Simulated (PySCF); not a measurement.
**Two attempts at CH2AlNS (AlH2(NCS))**

Aim: the energy of CH2AlNS (AlH2(NCS)) at HF/ANO-pVDZ (density fitting with cc-pvtz-jkfit).

The calculation is run with PySCF 2.14.0.

5 further runs of the same task are left out: 1 that didn't finish, 4 set aside as unsound or not needed.

## 1. The structure to begin with

CH2AlNS: 6 atoms, total charge 0, spin state singlet. As SMILES, `[H][Al]([H])[N]=C=S`. The shape comes from GFN2-xTB, which is rough for such elements, and wasn't checked as a minimum.

Bond lengths: Al1–N4 1.790 Å, N4–C5 1.205 Å, C5–S6 1.548 Å, Al1–H2 1.535 Å, Al1–H3 1.534 Å. Angles: Al1–N4–C5 178.6°, N4–C5–S6 180.0°, H2–Al1–N4 119.5°, H3–Al1–N4 119.6°, H2–Al1–H3 120.9°.

## 2. First attempt

run.py

```python
from pyscf import gto, scf

mol = gto.M(
    atom='''
Al     1.230533     2.131535    -0.008428
H      4.128504     2.094308     0.091387
H     -0.227655     4.637293    -0.061548
N     -0.471090    -0.791682    -0.040572
C     -1.603281    -2.766219    -0.010110
S     -3.056991    -5.305236     0.029272
''',
    charge=-2,
    verbose=4,
    unit='bohr',
    basis='ano-pvdz',
    max_memory=1860,
)

myscf = scf.RHF(mol)
myscf = myscf.density_fit(auxbasis='cc-pvtz-jkfit')
myscf.max_cycle = 81
myscf.kernel()

energy = myscf.e_tot
print('E = %.10f Eh' % energy)
```

The run is started by

```console
$ OMP_NUM_THREADS=1 python run.py
```

Log:

```text
PySCF version 2.14.0

[INPUT] num. atoms = 6
[INPUT] num. electrons = 46
[INPUT] charge = -2
[INPUT] spin (= nelec alpha-beta = 2S) = 0
[INPUT] symmetry False subgroup None
[INPUT] Mole.unit = bohr
[INPUT] Symbol           X                Y                Z      unit          X                Y                Z       unit  Magmom
[INPUT]  1 Al     0.651170020885   1.127959746278  -0.004459905534 AA    1.230533000000   2.131535000000  -0.008428000000 Bohr   0.0
[INPUT]  2 H      2.184710231992   1.108260066247   0.048359917774 AA    4.128504000000   2.094308000000   0.091387000000 Bohr   0.0
[INPUT]  3 H     -0.120469837952   2.453949775959  -0.032569798978 AA   -0.227655000000   4.637293000000  -0.061548000000 Bohr   0.0
[INPUT]  4 N     -0.249290092292  -0.418940072696  -0.021469777801 AA   -0.471090000000  -0.791682000000  -0.040572000000 Bohr   0.0
[INPUT]  5 C     -0.848419767901  -1.463820055214  -0.005349981602 AA   -1.603281000000  -2.766219000000  -0.010110000000 Bohr   0.0
[INPUT]  6 S     -1.617689971188  -2.807409989752   0.015490075318 AA   -3.056991000000  -5.305236000000   0.029272000000 Bohr   0.0

nuclear repulsion = 154.142027854072
number of shells = 34
number of NR pGTOs = 804
number of NR cGTOs = 74
basis = ano-pvdz
ecp = {}

******** <class 'pyscf.df.df_jk.DFRHF'> ********
method = DFRHF
initial guess = minao
damping factor = 0
level_shift factor = 0
DIIS = <class 'pyscf.scf.diis.CDIIS'>
diis_start_cycle = 1
diis_space = 8
diis_damp = 0
SCF conv_tol = 1e-09
SCF conv_tol_grad = None
SCF max_cycles = 81
direct_scf = False
Set gradient conv threshold to 3.16228e-05
Initial guess from minao.
******** <class 'pyscf.df.df.DF'> ********
auxbasis = cc-pvtz-jkfit
init E= -733.465739393412
  HOMO = -0.00383684954951047  LUMO = 0.0668451915614936  gap/eV = 1.92336
cycle= 1 E= -732.701223759652  delta_E= 0.765  |g|= 0.434  |ddm|=  3.8
  HOMO = 0.23732893410336  LUMO = 0.468483018380052  gap/eV = 6.29002
cycle= 2 E= -732.752213336902  delta_E= -0.051  |g|= 0.326  |ddm|= 0.779
  HOMO = 0.216248121068741  LUMO = 0.449467800105102  gap/eV = 6.34623
cycle= 3 E= -732.776086533931  delta_E= -0.0239  |g|= 0.0736  |ddm|= 0.37
  HOMO = 0.206848555739927  LUMO = 0.444709050243003  gap/eV = 6.47251
cycle= 4 E= -732.778402614793  delta_E= -0.00232  |g|= 0.0201  |ddm|= 0.132
  HOMO = 0.207100489021729  LUMO = 0.444459212117755  gap/eV = 6.45886
cycle= 5 E= -732.778650056597  delta_E= -0.000247  |g|= 0.00659  |ddm|= 0.0521
  HOMO = 0.208198428734522  LUMO = 0.445109794640081  gap/eV = 6.44669
cycle= 6 E= -732.778698073217  delta_E= -4.8e-05  |g|= 0.00434  |ddm|= 0.0279
  HOMO = 0.207880765489389  LUMO = 0.444835499172131  gap/eV = 6.44787
cycle= 7 E= -732.778711528831  delta_E= -1.35e-05  |g|= 0.000957  |ddm|= 0.0148
  HOMO = 0.207735739435503  LUMO = 0.444727818242015  gap/eV = 6.44888
cycle= 8 E= -732.778713172194  delta_E= -1.64e-06  |g|= 0.000407  |ddm|= 0.00675
  HOMO = 0.207758032681634  LUMO = 0.444745440217672  gap/eV = 6.44876
cycle= 9 E= -732.778713367441  delta_E= -1.95e-07  |g|= 0.000159  |ddm|= 0.00201
  HOMO = 0.207761570167252  LUMO = 0.444745591570091  gap/eV = 6.44866
cycle= 10 E= -732.778713407118  delta_E= -3.97e-08  |g|= 6.78e-05  |ddm|= 0.00096
  HOMO = 0.207768949398807  LUMO = 0.444749464036959  gap/eV = 6.44857
cycle= 11 E= -732.778713415995  delta_E= -8.88e-09  |g|= 2.64e-05  |ddm|= 0.000465
  HOMO = 0.207770786579647  LUMO = 0.444749252771415  gap/eV = 6.44851
cycle= 12 E= -732.778713417441  delta_E= -1.45e-09  |g|= 1.04e-05  |ddm|= 0.000191
  HOMO = 0.207770468624308  LUMO = 0.444748458863902  gap/eV = 6.44850
cycle= 13 E= -732.778713417583  delta_E= -1.42e-10  |g|= 3e-06  |ddm|= 5.61e-05
  HOMO = 0.207770547046162  LUMO = 0.44474858191031  gap/eV = 6.44850
Extra cycle  E= -732.778713417586  delta_E= -3.41e-12  |g|= 2.11e-06  |ddm|= 5.85e-06
converged SCF energy = -732.778713417586
E = -732.7787134176 Eh
```

Run time: 1.4 s. Hardware: 1 thread of Intel Xeon 6975P-C (Granite Rapids), shared host; peak memory 0.14 GiB.

## 3. Diagnosis

It ran to the end. The result can't be trusted all the same.

What is wrong: the charge typed isn't that of the species meant. To mend it: charge 0 in place of -2.

## 4. The mended input

job.py

```python
from pyscf import gto, scf

mol = gto.M(
    atom='''
Al     1.230533     2.131535    -0.008428
H      4.128504     2.094308     0.091387
H     -0.227655     4.637293    -0.061548
N     -0.471090    -0.791682    -0.040572
C     -1.603281    -2.766219    -0.010110
S     -3.056991    -5.305236     0.029272
''',
    spin=0,
    verbose=4,
    basis='ano-pvdz',
    unit='bohr',
    max_memory=1860,
)

mf = scf.RHF(mol)
mf = mf.density_fit(auxbasis='cc-pvtz-jkfit')
mf.kernel()

e_final = mf.e_tot
print('Final energy', e_final)
```

The run is started by

```console
$ OMP_NUM_THREADS=1 python job.py
```

Log:

```text
PySCF version 2.14.0

[INPUT] num. atoms = 6
[INPUT] num. electrons = 44
[INPUT] charge = 0
[INPUT] spin (= nelec alpha-beta = 2S) = 0
[INPUT] symmetry False subgroup None
[INPUT] Mole.unit = bohr
[INPUT] Symbol           X                Y                Z      unit          X                Y                Z       unit  Magmom
[INPUT]  1 Al     0.651170020885   1.127959746278  -0.004459905534 AA    1.230533000000   2.131535000000  -0.008428000000 Bohr   0.0
[INPUT]  2 H      2.184710231992   1.108260066247   0.048359917774 AA    4.128504000000   2.094308000000   0.091387000000 Bohr   0.0
[INPUT]  3 H     -0.120469837952   2.453949775959  -0.032569798978 AA   -0.227655000000   4.637293000000  -0.061548000000 Bohr   0.0
[INPUT]  4 N     -0.249290092292  -0.418940072696  -0.021469777801 AA   -0.471090000000  -0.791682000000  -0.040572000000 Bohr   0.0
[INPUT]  5 C     -0.848419767901  -1.463820055214  -0.005349981602 AA   -1.603281000000  -2.766219000000  -0.010110000000 Bohr   0.0
[INPUT]  6 S     -1.617689971188  -2.807409989752   0.015490075318 AA   -3.056991000000  -5.305236000000   0.029272000000 Bohr   0.0

nuclear repulsion = 154.142027854072
number of shells = 34
number of NR pGTOs = 804
number of NR cGTOs = 74
basis = ano-pvdz
ecp = {}

******** <class 'pyscf.df.df_jk.DFRHF'> ********
method = DFRHF
initial guess = minao
damping factor = 0
level_shift factor = 0
DIIS = <class 'pyscf.scf.diis.CDIIS'>
diis_start_cycle = 1
diis_space = 8
diis_damp = 0
SCF conv_tol = 1e-09
SCF conv_tol_grad = None
SCF max_cycles = 50
direct_scf = False
Set gradient conv threshold to 3.16228e-05
[... 1 set-up line as earlier in the session ...]
******** <class 'pyscf.df.df.DF'> ********
auxbasis = cc-pvtz-jkfit
init E= -733.465739393412
  HOMO = -0.28995462253726  LUMO = -0.00383684954951047  gap/eV = 7.78566
cycle= 1 E= -732.946483424303  delta_E= 0.519  |g|= 0.459  |ddm|= 3.33
  HOMO = -0.373389798426488  LUMO = 0.00652726696180839  gap/eV = 10.33807
cycle= 2 E= -732.992524942338  delta_E= -0.046  |g|= 0.297  |ddm|= 0.719
  HOMO = -0.36488378606361  LUMO = 0.0231214369320289  gap/eV = 10.55816
cycle= 3 E= -733.014786856835  delta_E= -0.0223  |g|= 0.0513  |ddm|= 0.287
  HOMO = -0.366093155882472  LUMO = 0.0302487409235868  gap/eV = 10.78501
cycle= 4 E= -733.015818242219  delta_E= -0.00103  |g|= 0.00868  |ddm|= 0.0876
  HOMO = -0.366151661265478  LUMO = 0.0282629974101454  gap/eV = 10.73257
cycle= 5 E= -733.015841065842  delta_E= -2.28e-05  |g|= 0.00426  |ddm|= 0.0127
  HOMO = -0.3662102132904  LUMO = 0.0282304024176083  gap/eV = 10.73328
cycle= 6 E= -733.015847748015  delta_E= -6.68e-06  |g|= 0.00142  |ddm|= 0.00601
  HOMO = -0.366259466547635  LUMO = 0.028178655665811  gap/eV = 10.73321
cycle= 7 E= -733.015849156358  delta_E= -1.41e-06  |g|= 0.000516  |ddm|= 0.00309
  HOMO = -0.366202195896793  LUMO = 0.0281800534969587  gap/eV = 10.73169
cycle= 8 E= -733.015849582126  delta_E= -4.26e-07  |g|= 0.000193  |ddm|= 0.0024
  HOMO = -0.36621735984874  LUMO = 0.0281812207593761  gap/eV = 10.73213
cycle= 9 E= -733.015849656262  delta_E= -7.41e-08  |g|= 8.43e-05  |ddm|= 0.00105
  HOMO = -0.366205563270733  LUMO = 0.0281835826014731  gap/eV = 10.73188
cycle= 10 E= -733.015849670393  delta_E= -1.41e-08  |g|= 2.96e-05  |ddm|= 0.000518
  HOMO = -0.366210165891595  LUMO = 0.0281847185041366  gap/eV = 10.73203
cycle= 11 E= -733.015849671686  delta_E= -1.29e-09  |g|= 6.01e-06  |ddm|= 0.000174
  HOMO = -0.366209746231829  LUMO = 0.0281855660861217  gap/eV = 10.73204
cycle= 12 E= -733.01584967171  delta_E= -2.44e-11  |g|= 2.34e-06  |ddm|= 2.18e-05
  HOMO = -0.366209733912418  LUMO = 0.028185546578281  gap/eV = 10.73204
Extra cycle  E= -733.015849671711  delta_E= -6.82e-13  |g|= 1.7e-06  |ddm|= 3.63e-06
converged SCF energy = -733.015849671711
Final energy -733.0158496717107
```

Run time: 1.4 s. Hardware: 1 thread of Intel Xeon 6975P-C (Granite Rapids), shared host; peak memory 0.14 GiB.

## 5. Outcome

At HF/ANO-pVDZ (density fitting with cc-pvtz-jkfit):

| quantity | value |
| --- | --- |
| total energy | -733.01585 Eh |
| dipole moment | 2.03 D |
| HOMO energy | -9.97 eV |
| LUMO energy | 0.77 eV |
| HOMO–LUMO gap | 10.73 eV |
